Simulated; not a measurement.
Task: an atomisation energy of CH₆OSiSn, SMILES [OH][SnH]1[CH2][SiH2]1, with the program's Python interface. Give the script and its output. Level of theory (for the species named): PBE, def2-SVP basis, multiplicity 1, D3BJ dispersion.

```csv
atom,x (Å),y (Å),z (Å)
O,-2.1343,1.1717,-0.5286
Sn,-0.4804,1.1175,0.4608
C,0.8373,-0.1264,-0.6468
Si,0.5174,-1.2535,0.7239
H,-2.4302,0.2637,-0.7128
H,0.3882,2.6402,0.6931
H,1.9508,0.2192,-0.5995
H,0.5169,-0.4343,-1.6258
H,-0.5426,-2.2797,0.4287
H,1.4600,-1.3696,1.8101
```

The script, `tae_ch6osisn.py`:
```python
"""Atomisation energy of CH6OSiSn at the given geometry."""

from collections import Counter

import dft as az


def single_point(molecule, charge=0, unpaired=0):
    calc = molecule.calculation().basis(gaussian="def2-SVP").functional("pbe", dispersion="d3bj")
    if charge:
        calc = calc.charge(charge)
    if unpaired:
        calc = calc.spin("collinear", total=unpaired)
    return calc.run(threads=1, backend="cpu").report["free_energy_ev"]

GEOMETRY = """
O    -2.13430    1.17170   -0.52860
Sn   -0.48040    1.11750    0.46080
C     0.83730   -0.12640   -0.64680
Si    0.51740   -1.25350    0.72390
H    -2.43020    0.26370   -0.71280
H     0.38820    2.64020    0.69310
H     1.95080    0.21920   -0.59950
H     0.51690   -0.43430   -1.62580
H    -0.54260   -2.27970    0.42870
H     1.46000   -1.36960    1.81010
"""


def main() -> None:
    system = az.Crystal.molecule()
    for line in GEOMETRY.strip().splitlines():
        symbol, *xyz = line.split()
        system = system.atom(symbol, [float(v) for v in xyz])

    # unpaired electrons of the ground-state atoms
    unpaired = {"O": 2, "Sn": 2, "C": 2, "Si": 2, "H": 1}
    counts = Counter(site.symbol for site in system.cartesian_sites)
    atom_energy = {s: single_point(az.Crystal.molecule().atom(s, (0, 0, 0)), 0, unpaired[s]) for s in counts}
    whole = single_point(system, 0, 0)
    for s, e in atom_energy.items():
        print(f"{s:2s} x{counts[s]}  {e:14.5f} eV")
    print(f"CH6OSiSn: {whole:.5f} eV")
    split = sum(counts[s] * e for s, e in atom_energy.items()) - whole
    print(f"atomisation energy (no zero-point term): {96.485332 * split:.1f} kJ/mol, {split / sum(counts.values()):.3f} eV an atom")


if __name__ == "__main__":
    main()
```

```console
$ python tae_ch6osisn.py
O  x1     -2038.53202 eV
Sn x1     -5829.87635 eV
C  x1     -1027.26350 eV
Si x1     -7867.46925 eV
H  x6       -13.56840 eV
CH6OSiSn: -16876.15351 eV
atomisation energy (no zero-point term): 3049.1 kJ/mol, 3.160 eV an atom
```

3049.1 kJ/mol from the electronic energies, without the zero-point term.

What to keep in mind:
- The settings weren't tested for convergence.
- The geometry is a force-field or estimated start, not a minimum of this method, and the basis set is short of its limit. All parts are taken at fixed geometry, without zero-point energy.
- def2 sets replace the cores of elements past krypton by effective core potentials.
- This functional overbinds, so such energies come out a few per cent too high (LDA far more).
- The spin-orbit lowering of heavy atoms is left out.
- Timing: 4.3 s on 1 thread of Arm Neoverse V2 (shared host), peak memory 0.2 GiB.
